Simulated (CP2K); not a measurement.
**CH7B2SbSn (SMILES [SbH2][CH2][B]1[BH][SnH2]1) at PM6**

What is the vertical electron affinity of CH7B2SbSn at PM6? 

The calculation is run with CP2K 2026.2.

4 further runs of the same task are left out: 1 that didn't finish, 3 set aside as unsound or not needed.

## (1) The structure to begin with

The species is CH7B2SbSn (12 atoms), meant as a singlet with charge 0. As SMILES, `[SbH2][CH2][B]1[BH][SnH2]1`. The shape comes from a force field and isn't a relaxed structure. This is one conformer, not always the lowest.

Bond lengths: Sb1–C2 2.108 Å, C2–B3 1.581 Å, B3–Sn5 2.157 Å, B4–Sn5 2.130 Å, Sb1–H6 1.809 Å, Sb1–H7 1.783 Å, C2–H8 1.103 Å, C2–H9 1.151 Å, B4–H10 1.195 Å, Sn5–H11 1.727 Å, Sn5–H12 1.772 Å. Some angles: Sb1–C2–B3 109.7°, C2–B3–Sn5 147.0°, B3–Sn5–B4 50.3°, Sb1–C2–H8 111.1°, Sb1–C2–H9 108.4°, B3–C2–H8 107.6°, B3–C2–H9 109.7°, C2–Sb1–H6 93.2°, C2–Sb1–H7 92.3°, B3–Sn5–H11 116.9°. A long bond or contact: B3–B4 1.821 Å.

## (2) Energy and gradient at PM6

Contents of molecule.inp:

```
&GLOBAL
    PROJECT_NAME molecule
    RUN_TYPE ENERGY_FORCE
    PRINT_LEVEL MEDIUM
&END GLOBAL
&FORCE_EVAL
    METHOD Quickstep
    &DFT
        CHARGE 0
        MULTIPLICITY 1
        &QS
            METHOD PM6
            EPS_DEFAULT 1.0E-10
            &SE
                &COULOMB
                    CUTOFF [angstrom] 50
                    RC_RANGE [angstrom] 0
                &END COULOMB
                &EXCHANGE
                    CUTOFF [angstrom] 50
                    RC_RANGE [angstrom] 0
                &END EXCHANGE
            &END SE
        &END QS
        &POISSON
            PERIODIC NONE
            POISSON_SOLVER ANALYTIC
        &END POISSON
        &SCF
            SCF_GUESS ATOMIC
            EPS_SCF 1.0E-06
            MAX_SCF 50
            &OT ON
                MINIMIZER DIIS
                PRECONDITIONER FULL_SINGLE_INVERSE
            &END OT
            &OUTER_SCF
                EPS_SCF 1.0E-06
                MAX_SCF 8
            &END OUTER_SCF
        &END SCF
        # extra output
        &PRINT
            &MOMENTS
                PERIODIC F
                REFERENCE COM
                MAX_MOMENT 1
            &END MOMENTS
            &MO_CUBES
                NLUMO 3
                NHOMO -1
                WRITE_CUBE F
            &END MO_CUBES
            &HIRSHFELD OFF
            &END HIRSHFELD
        &END PRINT
    &END DFT
    &SUBSYS
        # vacuum box
        &CELL
            ABC [angstrom] 17.8 16.9 16.9
            PERIODIC NONE
        &END CELL
        &COORD
            Sb     6.084600     7.212750     9.958550
            C      8.166000     6.901950     9.840350
            B      8.843500     8.109250     9.076350
            B      9.290800     9.874550     9.041050
            Sn    10.050300     8.742750     7.404750
            H      6.270700     8.932650    10.487850
            H      5.993000     7.736950     8.256550
            H      8.398300     5.980450     9.279650
            H      8.585500     6.835650    10.909650
            H      9.075000    10.919550     9.579950
            H      9.211100     9.268950     5.990350
            H     11.807000     8.859550     7.608650
        &END COORD
    &END SUBSYS
    &PRINT
        &FORCES ON
        &END FORCES
    &END PRINT
&END FORCE_EVAL
```

Command:

```console
OMP_NUM_THREADS=1 cp2k.psmp -i molecule.inp > molecule.out 2>&1
```

What it wrote:

```text
CP2K| version string:                                       CP2K version 2026.2
[...]
 GLOBAL| Method name                                                        CP2K
[...]
 GLOBAL| Run type                                                   ENERGY_FORCE
[...]
                             - Atoms:                                         12
[...]
                             - Spherical basis functions:                     32
[...]
 Number of electrons:                                                         26
[...]
     1 OT DIIS     0.80E-01    0.0     0.22331796       -14.8990988597 -1.49E+01
[...]
    22 OT DIIS     0.80E-01    0.0     0.00000092       -19.3530183956 -1.04E-10
  *** SCF run converged in    22 steps ***
  Core-core repulsion energy [eV]:                           1371.80651269627629
  Core Hamiltonian energy [eV]:                              -785.48821027909582
  Two-electron integral energy [eV]:                        -2225.88142952575981
  Electronic energy [eV]:                                   -1898.42892504197562
  Total energy [eV]:                                         -526.62241234569933
  Atomic reference energy [eV]:                               528.72828255377624
  Heat of formation [kcal/mol]:                                48.56252450872800
[...]
 SE_DIPOLE| Moment [Debye]          0.45570701       0.11427000       0.20088252
 SE_DIPOLE| Derivative [a.u.]       0.00000000       0.00000000       0.00000000
 *** WARNING in qs_scf_post_se.F:140 :: Printing of MO cube files not ***
 *** implemented for Semi-Empirical method.                           ***
 ENERGY| Total FORCE_EVAL ( QS ) energy [hartree]            -19.353018395645698
 FORCES| Atomic forces [hartree/bohr]
 FORCES|   Atom     x               y               z               |f|
 FORCES|      1 -3.45630501E-03  5.25686887E-02 -2.26031078E-02   5.73263775E-02
 FORCES|      2  3.25937569E-02  9.16454861E-03 -6.79845747E-04   3.38644966E-02
 FORCES|      3  5.12092640E-02  5.22502417E-02 -5.98645797E-02   9.45317110E-02
 FORCES|      4  2.66223548E-02 -9.86615170E-02 -9.29622882E-02   1.38147862E-01
 FORCES|      5 -9.65524071E-02  3.91812248E-02  1.88624949E-01   2.15492243E-01
 FORCES|      6 -7.36398406E-03 -2.30527055E-02 -1.20894065E-03   2.42304980E-02
 FORCES|      7 -5.43060742E-03 -9.37281681E-03  1.46159602E-02   1.81925118E-02
 FORCES|      8  1.00740733E-02 -2.45827464E-03  3.78743928E-03   1.10396904E-02
 FORCES|      9  3.32259031E-03  1.25475661E-03 -2.16555711E-02   2.19448805E-02
 FORCES|     10  5.96332497E-04 -1.10830887E-02 -6.43223927E-04   1.11177427E-02
 FORCES|     11  1.10284479E-02 -3.93227664E-03  3.12153957E-03   1.21174862E-02
 FORCES|     12 -2.26435161E-02 -5.85878114E-03 -1.05323306E-02   2.56512012E-02
 FORCES| Sum    -1.49186219E-16  4.78783679E-16  3.46944695E-16
[...]
```

Wall time 0.64 s (1 thread of Arm Neoverse V2, shared host).

## (3) The doublet anion, same level

Contents of calc.inp:

```
&GLOBAL
  PROJECT calc
  RUN_TYPE ENERGY_FORCE
  PRINT_LEVEL MEDIUM
&END GLOBAL

&FORCE_EVAL
  METHOD QUICKSTEP
  &DFT
    CHARGE -1
    MULTIPLICITY 2
    UKS T
    &QS
      METHOD PM6
      EPS_DEFAULT 1.0E-10
      &SE
        &COULOMB
          CUTOFF [angstrom] 50
          RC_RANGE [angstrom] 0
        &END COULOMB
        &EXCHANGE
          CUTOFF [angstrom] 50
          RC_RANGE [angstrom] 0
        &END EXCHANGE
      &END SE
    &END QS
    &POISSON
      PERIODIC NONE
      POISSON_SOLVER ANALYTIC
    &END POISSON
    &SCF
      SCF_GUESS ATOMIC
      EPS_SCF 1.0E-06
      MAX_SCF 80
      ADDED_MOS 4
      &DIAGONALIZATION
        ALGORITHM STANDARD
      &END DIAGONALIZATION
      &MIXING
        METHOD DIRECT_P_MIXING
        ALPHA 0.4
      &END MIXING
    &END SCF
    &PRINT
      &MOMENTS
        PERIODIC F
        REFERENCE COM
        MAX_MOMENT 1
      &END MOMENTS
      &MO ON
        ENERGIES T
        OCCUPATION_NUMBERS T
        NDIGITS 6
        &EACH
          QS_SCF 0
        &END EACH
        ADD_LAST NUMERIC
      &END MO
      &HIRSHFELD OFF
      &END HIRSHFELD
    &END PRINT
  &END DFT
  &SUBSYS
    &CELL
      ABC 17.8 16.9 16.9
      PERIODIC NONE
    &END CELL
    &COORD
      Sb     6.084600     7.212750     9.958550
      C      8.166000     6.901950     9.840350
      B      8.843500     8.109250     9.076350
      B      9.290800     9.874550     9.041050
      Sn    10.050300     8.742750     7.404750
      H      6.270700     8.932650    10.487850
      H      5.993000     7.736950     8.256550
      H      8.398300     5.980450     9.279650
      H      8.585500     6.835650    10.909650
      H      9.075000    10.919550     9.579950
      H      9.211100     9.268950     5.990350
      H     11.807000     8.859550     7.608650
    &END COORD
  &END SUBSYS
  &PRINT
    &FORCES ON
    &END FORCES
  &END PRINT
&END FORCE_EVAL
```

Command:

```console
OMP_NUM_THREADS=1 cp2k.psmp -i calc.inp -o calc.out
```

What it wrote:

```text
CP2K| version string:                                       CP2K version 2026.2
[...]
 GLOBAL| Method name                                                        CP2K
[...]
 GLOBAL| Run type                                                   ENERGY_FORCE
[...]
                             - Atoms:                                         12
[...]
                             - Spherical basis functions:                     32
[...]
 Number of electrons:                                                         14
[...]
     1 P_Mix/Diag. 0.40E+00    0.0     0.47924749       -12.7272130917 -1.27E+01
[...]
    33 DIIS/Diag.  0.96E-07    0.0     0.00000076       -19.3916735207  5.33E-14
  *** SCF run converged in    33 steps ***
  Core-core repulsion energy [eV]:                           1371.80651269627629
  Core Hamiltonian energy [eV]:                              -804.09273164861645
  Two-electron integral energy [eV]:                        -2190.77610568066575
  Electronic energy [eV]:                                   -1899.48078448894921
  Total energy [eV]:                                         -527.67427179267293
  Atomic reference energy [eV]:                               528.72828255377624
  Heat of formation [kcal/mol]:                                24.30606749752351
[...]
 SE_DIPOLE| Moment [Debye]          5.54827573       4.89917682      -0.03260343
 SE_DIPOLE| Derivative [a.u.]       0.00000000       0.00000000       0.00000000
 ENERGY| Total FORCE_EVAL ( QS ) energy [hartree]            -19.391673520696497
 FORCES| Atomic forces [hartree/bohr]
 FORCES|   Atom     x               y               z               |f|
 FORCES|      1  2.86166856E-03  5.49225778E-02 -2.42631341E-02   6.01113831E-02
 FORCES|      2  2.15880037E-02 -1.25843611E-02  1.13751609E-02   2.74554609E-02
 FORCES|      3  6.02520770E-02  1.01459224E-01 -6.94914079E-02   1.36942845E-01
 FORCES|      4  2.36873024E-02 -1.31827112E-01 -8.94407410E-02   1.61056270E-01
 FORCES|      5 -1.00094704E-01  3.73410934E-02  1.95451207E-01   2.22743084E-01
 FORCES|      6 -9.11262037E-03 -2.17624167E-02 -3.34382109E-05   2.35932988E-02
 FORCES|      7 -7.66728744E-03 -9.40172642E-03  1.30509212E-02   1.78187065E-02
 FORCES|      8  1.15201361E-02 -6.47667927E-06  3.54733077E-03   1.20539261E-02
 FORCES|      9  5.61751069E-03  2.39194690E-03 -2.43519646E-02   2.51056969E-02
 FORCES|     10  4.65462414E-04 -1.41997421E-02 -5.20062394E-03   1.51293034E-02
 FORCES|     11  1.16330498E-02 -3.64473833E-03  1.38099958E-03   1.22686236E-02
 FORCES|     12 -2.07505991E-02 -2.68826830E-03 -1.20243099E-02   2.41329272E-02
 FORCES| Sum     1.31838984E-16  5.27355937E-16  4.99600361E-16
[...]
```

Run time: 0.28 s. Hardware: 1 thread of Arm Neoverse V2, shared host.

## (4) Outcome

At PM6:

| quantity | value |
| --- | --- |
| singlet CH7B2SbSn: total energy | -19.35302 Eh |
| singlet CH7B2SbSn: dipole moment | 0.51 D |
| singlet CH7B2SbSn: heat of formation at this unrelaxed shape | 48.6 kcal/mol |
| singlet CH7B2SbSn: largest force on an atom | 11.081 eV/Å |
| doublet anion: total energy | -19.39167 Eh |
| doublet anion: HOMO energy (highest over α and β) | -1.33 eV |
| doublet anion: LUMO energy (lowest over α and β) | 5.04 eV |
| doublet anion: heat of formation at this unrelaxed shape | 24.3 kcal/mol |
| doublet anion: largest force on an atom | 11.454 eV/Å |
| vertical electron affinity (to the doublet anion) | 1.052 eV |

What this shows: At fixed nuclei the extra electron is bound by 1.05 eV (101 kJ/mol). A minimal valence basis can't be trusted even for the sign of an electron affinity.
